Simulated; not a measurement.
# NbTe (zincblende): which electronic and magnetic state is lowest, part 2 of 2

Which start takes NbTe (zincblende) lowest in energy? The start comes from a prototype table, not from a measured structure.

DFT r²SCAN, scalar-relativistic, plane waves, PAW. Earlier steps stand in the parts before.

**4. Antiferromagnetic, doubled cell, propagation vector (0, 1/2, 1/2)**

Input file input.yaml:

```yaml
crystal:
  lattice:
    - [0.0, 3.182500669, 3.182500669]
    - [6.365001338, 3.182500669, 3.182500669]
    - [6.365001338, 6.365001338, 0.0]
  atoms:
    - { symbol: Nb, position: [0.0, 0.0, 0.0], spin: 2.0 }
    - { symbol: Te, position: [0.25, 0.25, 0.0] }
    - { symbol: Nb, position: [0.0, 0.0, 0.5], spin: -2.0 }
    - { symbol: Te, position: [0.25, 0.25, 0.5] }
basis:
  ecutwfc: 500
  ecutrho_ratio: 4
kpoints:
  mp_grid: { grid: [10, 10, 5] }
hamiltonian:
  xc: r2scan
scf:
  occupations: { method: gaussian, width: 0.05 }
output:
  forces: true
  stress: true
  eigenvalues: true
  populations: true
magnetization:
  spin_polarized: true
```

Launch:

```
> dft run input.yaml --threads 2 --pin off --max-ram 2662MiB --backend cpu --events-out ev --progress --plain --runs-dir out
```

Log, cut to the lines that bear on the results:

```text
Warning: RAYON_NUM_THREADS=2 ignored (pool sized by the plan → 2); use --threads N
[...]
Pseudopotentials: kind: paw
Pseudopotential: Nb, paw, valence charge 13, recommended cutoff 500 eV (meta_gga), Nb.paw
Pseudopotential: Te, paw, valence charge 16, recommended cutoff 500 eV (meta_gga), Te.paw
Functional definition: r2SCAN
[...]
Crystal: 4 atoms, lattice volume = 128.933 Å³
Basis set: ecut = 500 eV, 3299 PW (Γ), FFT grids on a1, a2−a3, −a1+a2, exchange–correlation on 144×144×192 points (64 copies of the dense FFT grid, shifted against one another)
Bands: 38, of which v1, the nominal top of the filled ones, is band 29 counted from 1 (28 counted from 0)
Symmetry: 8 space group operations
Space group: P-4m2 (ITA 115), of the structure as read, at distance tolerance 5.1e-5 Å
Magnetic group: BNS 115.290 (UNI 950), of the structure as read, at distance tolerance 5.1e-5 Å
k-points: 63 of 500 (time reversal used)
[...]
Starting moments: Σ|m| = 4 μB on 2 of 4 sites
[...]
WARN: an SCF from ferromagnetic starting moments (-2.00, 0.00, -2.00, 0.00 Bohr magnetons, atom by atom) was not made, by what the run has read of turns of its moments that order reads lower: the deck asks for what bars it, or types moments that do (magnetization.spin_polarized, in the [...]
Per-site moments (μB) at R_I (Å): [(1.3831023701225595, 1.1369021511024255), (1.9721937029271373e-16, 1.1369021511024255), (-1.3831023701225595, 1.1369021511024255), (-1.850604786870355e-16, 1.1369021511024255)]
Free energy (F): -23115.443260 eV
[...]
E sigma→0 (E₀):  -23115.441715 eV
Entropy (-TS):   -0.003088 eV (-0.772 meV/atom)
Fermi energy:    9.434863 eV
[...]
--- Forces (eV/Å), atoms counted from 1 ---
  atom   1  Nb     0.00000000     0.00000000    -0.00000000
  atom   2  Te    -0.00000000     0.00000000    -0.00000000
  atom   3  Nb     0.00000000     0.00000000    -0.00000000
  atom   4  Te     0.00000000     0.00000000    -0.00000000
[...]
--- Stress (GPa, compression-positive) ---
       -0.055128      -0.000000       0.000000
       -0.000000       0.193902       0.000000
        0.000000       0.000000       0.193902
  P = ⅓ Tr σ = 0.1109 GPa (1.109 kbar)
--- Band table (eV; the first three rows and the last of 126) ---
[...]
--- Löwdin populations: 4 sites ---
  site symbol       q [e]    m [muB]
     0     Nb     12.8624     2.0691
     1     Te     15.9974    -0.0000
     2     Nb     12.8624    -2.0691
     3     Te     15.9974    -0.0000
  spilling = 0.004833 (of n_electrons = 58.000000)
```

Caution: the run may have ended on a state that is not the lowest.

Wall time 60 s (2 threads of Arm Neoverse V2, shared host); peak memory 0.92 GiB.

Read off: volume 32.233 Å³/atom, pressure 0.11 GPa, no gap, spin moments in the atoms' spheres Nb 1.38, -1.38 μB.

Spin moments on the atoms, as numbers (without spin–orbit coupling a common turn of all moments is arbitrary):

```csv
atom,x (μB),y (μB),z (μB)
Nb1,0.00,0.00,1.38
Nb3,0.00,0.00,-1.38
```

**5. Small parallel starting moments**

Input file input.yaml:

```yaml
crystal:
  lattice:
    - [0.0, 3.182500669, 3.182500669]
    - [3.182500669, 0.0, 3.182500669]
    - [3.182500669, 3.182500669, 0.0]
  atoms:
    - { symbol: Nb, position: [0.0, 0.0, 0.0], spin: 0.5 }
    - { symbol: Te, position: [0.25, 0.25, 0.25] }
basis:
  ecutwfc: 500
  ecutrho_ratio: 4
kpoints:
  mp_grid: { grid: [10, 10, 10] }
hamiltonian:
  xc: r2scan
scf:
  occupations: { method: gaussian, width: 0.05 }
output:
  forces: true
  stress: true
  eigenvalues: true
  populations: true
magnetization:
  spin_polarized: true
```

Launch:

```
> dft run input.yaml --threads 2 --pin off --max-ram 2662MiB --backend cpu --events-out ev --progress --plain --runs-dir out
```

Log:

```text
Warning: RAYON_NUM_THREADS=2 ignored (pool sized by the plan → 2); use --threads N
[... 10 set-up lines as earlier in the session ...]
Crystal: 2 atoms, lattice volume = 64.467 Å³
Basis set: ecut = 500 eV, 1639 PW (Γ), exchange–correlation on 144×144×144 points (64 copies of the dense FFT grid, shifted against one another)
Bands: 19, of which v1, the nominal top of the filled ones, is band 15 counted from 1 (14 counted from 0)
[... 2 set-up lines as earlier in the session ...]
Magnetic group: BNS 216.74 (UNI 1576), of the structure as read, at distance tolerance 4.0e-5 Å
k-points: 47 of 1000 (time reversal used)
[... 8 set-up lines as earlier in the session ...]
Starting moments: Σ|m| = 0.5 μB on 1 of 2 sites
[... 2 set-up lines as earlier in the session ...]
SCF iter   1: F=—  HF=-11557.363111 eV  |F-HF|=—  |Δ(HF+E_count)|=         —  Δρ=2.05e-2 (↑1.81e-2 ↓2.05e-2)  dr2=1.54e0  dr2_τ=1.51e-2  dr2_m=7.78e-3  M=0.653 μB ∫|m|=0.664 μB  β_m=0.98  ethr=3.10e-3  ⟨swp⟩=5.4  Hψ=8973  notcnv=0
Mixer restart at iter 1: flushing history
preconditioner: auto → Kerker (q_TF=auto, 2.388 Å⁻¹)  [metal: Δε(μ)=0.016 eV  Ē_g=6.943 eV  σ=0.050 eV  W_gap=0.18  n_scr=14 (ndim 8)  ℏωp=15.3 eV  f_vac=0.005  D(μ)=5.33/eV (n_scr^D=58)]
spin=Collinear: Kerker preconditioning applied to the charge; magnetization (m = ρ↑ − ρ↓) channel mixes plain (no charge-response kernel on spin).
SCF iter   2: F=—  HF=-11557.376619 eV  |F-HF|=—  |Δ(HF+E_count)|=   1.35e-2  Δρ=1.62e-2 (↑1.25e-2 ↓1.62e-2)  dr2=7.55e-1  dr2_τ=4.19e-3  dr2_m=1.24e-2  M=0.848 μB ∫|m|=0.868 μB  β_m=0.99  ethr=3.10e-3  ⟨swp⟩=2.0  Hψ=2922  notcnv=0  defer=12  κ⁻¹=1.0e0(r=1)
SCF iter   3: F=—  HF=-11557.360180 eV  |F-HF|=—  |Δ(HF+E_count)|=   1.64e-2  Δρ=9.67e-3 (↑9.67e-3 ↓7.26e-3)  dr2=5.90e-2  dr2_τ=3.26e-3  dr2_m=2.22e-2  M=1.453 μB ∫|m|=1.501 μB  β_m=1.00  ethr=2.60e-3  ⟨swp⟩=2.8  Hψ=3151  notcnv=0  defer=12  κ⁻¹=3.7e-2(r=2)
SCF iter   4: F=—  HF=-11558.166782 eV  |F-HF|=—  |Δ(HF+E_count)|=         —  Δρ=1.41e-2 (↑1.39e-2 ↓1.41e-2)  dr2=4.93e-2  dr2_τ=1.28e-2  dr2_m=9.64e-2  M=2.265 μB ∫|m|=2.358 μB  β_m=1.00  ethr=2.03e-4  ⟨swp⟩=2.4  Hψ=4130  notcnv=0  defer=21
Mixer restart at iter 4: flushing history
SCF iter   5: F=—  HF=-11557.831665 eV  |F-HF|=—  |Δ(HF+E_count)|=   3.35e-1  Δρ=3.06e-3 (↑3.06e-3 ↓2.09e-3)  dr2=2.28e-2  dr2_τ=4.10e-4  dr2_m=1.38e-3  M=2.280 μB ∫|m|=2.441 μB  β_m=1.00  ethr=1.72e-4  ⟨swp⟩=2.9  Hψ=3542  notcnv=0  defer=22
SCF iter   6: F=—  HF=-11557.839164 eV  |F-HF|=—  |Δ(HF+E_count)|=         —  Δρ=1.93e-3 (↑1.93e-3 ↓1.38e-3)  dr2=1.24e-2  dr2_τ=5.22e-5  dr2_m=2.48e-4  M=2.291 μB ∫|m|=2.483 μB  β_m=1.00  ethr=7.86e-5  ⟨swp⟩=2.0  Hψ=2767  notcnv=0  defer=30
Mixer restart at iter 6: flushing history
SCF iter   7: F=—  HF=-11557.842525 eV  |F-HF|=—  |Δ(HF+E_count)|=   3.36e-3  Δρ=1.41e-3 (↑1.41e-3 ↓1.11e-3)  dr2=8.21e-3  dr2_τ=2.35e-5  dr2_m=6.12e-5  M=2.299 μB ∫|m|=2.503 μB  β_m=1.00  ethr=4.28e-5  ⟨swp⟩=1.2  Hψ=1804  notcnv=0  defer=30  κ⁻¹=1.0e0(r=1)
SCF iter   8: F=—  HF=-11557.841535 eV  |F-HF|=—  |Δ(HF+E_count)|=   9.90e-4  Δρ=7.57e-4 (↑6.92e-4 ↓7.57e-4)  dr2=7.39e-4  dr2_τ=2.10e-5  dr2_m=1.52e-4  M=2.319 μB ∫|m|=2.545 μB  β_m=1.00  ethr=2.83e-5  ⟨swp⟩=2.0  Hψ=3260  notcnv=0  defer=30  κ⁻¹=2.5e-3(r=2)
SCF iter   9: F=—  HF=-11557.843276 eV  |F-HF|=—  |Δ(HF+E_count)|=   1.74e-3  Δρ=3.33e-4 (↑3.26e-4 ↓3.33e-4)  dr2=3.77e-4  dr2_τ=2.98e-6  dr2_m=1.31e-5  M=2.299 μB ∫|m|=2.507 μB  β_m=1.00  ethr=2.55e-6  ⟨swp⟩=2.0  Hψ=2879  notcnv=0  defer=30  κ⁻¹=1.1e-3(r=3)
SCF iter  10: F=—  HF=-11557.843428 eV  |F-HF|=—  |Δ(HF+E_count)|=   1.52e-4  Δρ=2.66e-4 (↑1.88e-4 ↓2.66e-4)  dr2=1.44e-4  dr2_τ=2.21e-6  dr2_m=1.21e-5  M=2.293 μB ∫|m|=2.497 μB  β_m=1.00  ethr=1.30e-6  ⟨swp⟩=2.2  Hψ=2515  notcnv=0  defer=30  κ⁻¹=1.0e-3(r=4)
SCF iter  11: F=—  HF=-11557.843435 eV  |F-HF|=—  |Δ(HF+E_count)|=   7.18e-6  Δρ=1.66e-4 (↑1.25e-4 ↓1.66e-4)  dr2=7.10e-5  dr2_τ=6.89e-7  dr2_m=3.59e-6  M=2.296 μB ∫|m|=2.501 μB  β_m=1.00  ethr=4.98e-7  ⟨swp⟩=1.6  Hψ=1903  notcnv=0  defer=30  κ⁻¹=9.1e-4(r=5)
SCF iter  12: F=—  HF=-11557.843502 eV  |F-HF|=—  |Δ(HF+E_count)|=   6.65e-5  Δρ=7.65e-5 (↑7.65e-5 ↓6.65e-5)  dr2=1.08e-5  dr2_τ=1.49e-7  dr2_m=3.13e-7  M=2.301 μB ∫|m|=2.511 μB  β_m=1.00  ethr=2.45e-7  ⟨swp⟩=2.0  Hψ=2866  notcnv=0  defer=30  κ⁻¹=6.3e-5(r=6)
SCF iter  13: F=—  HF=-11557.843472 eV  |F-HF|=—  |Δ(HF+E_count)|=   3.01e-5  Δρ=6.43e-5 (↑5.65e-5 ↓6.43e-5)  dr2=1.65e-6  dr2_τ=1.87e-7  dr2_m=1.75e-6  M=2.301 μB ∫|m|=2.510 μB  β_m=1.00  ethr=3.73e-8  ⟨swp⟩=2.0  Hψ=2586  notcnv=0  defer=30  κ⁻¹=1.6e-5(r=7)
SCF iter  14: F=—  HF=-11557.843487 eV  |F-HF|=—  |Δ(HF+E_count)|=   1.48e-5  Δρ=1.91e-5 (↑1.91e-5 ↓1.81e-5)  dr2=3.26e-7  dr2_τ=2.06e-8  dr2_m=1.08e-7  M=2.298 μB ∫|m|=2.505 μB  β_m=1.00  ethr=5.70e-9  ⟨swp⟩=3.0  Hψ=3484  notcnv=0  defer=30  κ⁻¹=1.1e-5(r=8)
SCF iter  15: F=—  HF=-11557.843485 eV  |F-HF|=—  |Δ(HF+E_count)|=   1.55e-6  Δρ=1.42e-5 (↑1.16e-5 ↓1.42e-5)  dr2=1.60e-7  dr2_τ=8.08e-9  dr2_m=5.24e-8  M=2.298 μB ∫|m|=2.505 μB  β_m=1.00  ethr=1.13e-9  ⟨swp⟩=2.1  Hψ=2386  notcnv=0  defer=30  κ⁻¹=2.5e-6(r=8)
SCF iter  16: F=—  HF=-11557.843483 eV  |F-HF|=—  |Δ(HF+E_count)|=   2.43e-6  Δρ=7.46e-6 (↑7.46e-6 ↓6.98e-6)  dr2=9.43e-8  dr2_τ=1.35e-9  dr2_m=1.42e-8  M=2.298 μB ∫|m|=2.506 μB  β_m=1.00  ethr=5.53e-10  ⟨swp⟩=2.3  Hψ=3177  notcnv=0  defer=30  κ⁻¹=1.8e-5(r=8)
SCF iter  17: F=-11557.843483 eV  HF=-11557.843483 eV  |F-HF|=9.37e-8  |Δ(HF+E_count)|=   2.06e-7  Δρ=2.98e-6 (↑2.98e-6 ↓2.85e-6)  dr2=1.83e-8  dr2_τ=1.55e-10  dr2_m=1.45e-9  M=2.299 μB ∫|m|=2.507 μB  ethr=3.25e-10  ⟨swp⟩=4.9  Hψ=7661  notcnv=0
SCF 1 converged in 17 iterations: F = -11557.843483 eV  dr2 = 1.83e-8
this state was not tested for a lower state beside it, because the mixer in use, unlike msr1, does not test its closes by its own steps (another_mixer; see scf.mixing.algorithm and scf.lower_state_search)
SCF converged after 17 iterations
Magnetization: 2.2987 μB (15.6493 up, 13.3507 down)
Absolute magnetization: 2.5095 μB (∫|ρ↑−ρ↓|, with the PAW one-centre terms)
Spin contamination: 0.0352 ħ² per cell (⟨S²⟩ above its minimum at these occupations)
Per-site moments (μB) at R_I (Å): [(1.6118090439822423, 1.1369021511024255), (-0.06155562321812222, 1.1369021511024255)]
Free energy (F): -11557.843483 eV
Harris-Foulkes:  -11557.843483 eV  (|F-HF|=9.37e-8)
Internal energy: -11557.842361 eV  (E = F + TS)
E sigma→0 (E₀):  -11557.842922 eV
Entropy (-TS):   -0.001122 eV (-0.561 meV/atom)
Fermi energy:    9.532289 eV
--- Per-component energies (eV) ---
  E_band       = -469.532963
  E_kinetic    = 572.945928
  E_local      = -2572.186982  (includes V_loc(G=0)·N_el)
  E_nonlocal   = -186.732369
  E_hartree    = 1271.724320
  E_xc         = -283.161074
  E_vxc        = -345.799542  (∫ρ·V_xc dr)
  E_paw        = -7779.027552  (= ΣΔE_a)
  E_vpaw       = -502.873344  (= ΣTr[D̂ρ^β])
  E_aug_tail   = -0.000032  (compensation charges beyond the density's cutoff)
  E_vtau       = 21.663200  (kinetic-family band-sum trace: ∫τ·v_τ [+ j·A + Jᵃ·Aᵃ] dr)
  E_ewald      = -2581.497026
  E_core_change = 0.092425  (= ΣΔE_core)
  E_smearing   = -0.001122  (= −TS)
  E_closure    = 0.000000  (closes the sum)
  Σ components = -11557.843483   (vs F -11557.843483, Δ=0.00e0)
--- Forces (eV/Å), atoms counted from 1 ---
  atom   1  Nb     0.00000000    -0.00000000    -0.00000000
  atom   2  Te    -0.00000000     0.00000000     0.00000000
  max |Σ_I F_I| component: 1.76e-16 eV/Å
--- Stress (GPa, compression-positive) ---
        0.066569      -0.000000       0.000000
        0.000000       0.066569      -0.000000
        0.000000      -0.000000       0.066569
  P = ⅓ Tr σ = 0.0666 GPa (0.666 kbar)
--- Band table (eV; the first three rows and the last of 94) ---
  k-point 0 ↑: bands = ["-48.2186", "-28.8741", "-28.8741", "-28.8741", "-28.8394", "-28.8394", "-23.7311", "-23.7311", "-23.7311", "-3.4549", "5.2472", "5.2472", "5.2472", "8.1560", "8.1560", "10.7551", "13.1682", "13.1682", "13.1682"]
  k-point 1 ↑: bands = ["-48.2185", "-28.8738", "-28.8738", "-28.8730", "-28.8394", "-28.8394", "-23.7351", "-23.7318", "-23.7318", "-3.3999", "5.1113", "5.2749", "5.2749", "8.1415", "8.1415", "11.0091", "12.6656", "13.0209", "13.0209"]
  k-point 2 ↑: bands = ["-48.2183", "-28.8731", "-28.8731", "-28.8703", "-28.8394", "-28.8394", "-23.7454", "-23.7337", "-23.7337", "-3.2517", "4.8086", "5.3406", "5.3406", "8.1391", "8.1391", "11.1519", "12.0626", "12.5945", "12.5945"]
  k-point 46 ↓: bands = ["-46.8495", "-28.8769", "-28.8763", "-28.8711", "-28.8549", "-28.8541", "-22.1472", "-22.1263", "-22.1238", "-2.7275", "4.9401", "5.4673", "6.1360", "9.0445", "10.1700", "11.2885", "11.3193", "12.4249", "15.6787"]
--- Löwdin populations: 2 sites ---
  site symbol       q [e]    m [muB]
     0     Nb     12.8630     2.4215
     1     Te     15.9888    -0.1816
  spilling = 0.005109 (of n_electrons = 29.000000)
```

Run time: 25 s. Hardware: 2 threads of Arm Neoverse V2, shared host; peak memory 0.65 GiB.

Result: volume 32.233 Å³/atom, pressure 0.07 GPa, metallic, spin moments in the atoms' spheres Nb 1.61; Te -0.06 μB.

**6. The magnetic starts side by side**

Energies have the smearing extrapolated to zero.

| start | from the base state (meV/atom) | gap (eV) | pressure (GPa) | moments in spheres (μB) |
| --- | --- | --- | --- | --- |
| ferromagnetic | 0.0 | metal | 0.07 | Nb 1.61; Te -0.06 |
| no spin polarisation | 311.4 | metal | -3.57 | none |
| antiferromagnetic, doubled cell, propagation vector (0, 0, 1/2) | 37.8 | metal | 0.13 | Nb 1.49, -1.49 |
| antiferromagnetic, doubled cell, propagation vector (0, 1/2, 1/2) | 61.0 | metal | 0.11 | Nb 1.38, -1.38 |
| small parallel starting moments | 0.0 | metal | 0.07 | Nb 1.61; Te -0.06 |

Propagation vectors are in units of the typed cell's reciprocal vectors.

**7. Results**

The summary covers parts 1 to 2.

| quantity | value |
| --- | --- |
| lowest magnetic start | ferromagnetic |
| next in this table | 37.8 meV/atom higher |

In words: The lowest state comes from the start «ferromagnetic», matched within 0.3 meV/atom by «small parallel starting moments»; the next lies 37.8 meV/atom higher. At this cell, forbidding spin polarisation costs 311 meV/atom. Only a few orders and starts were tried, so a lower state isn't excluded. Spin–orbit coupling is left out, though the cell holds Te; it can open a gap where p bands cross.
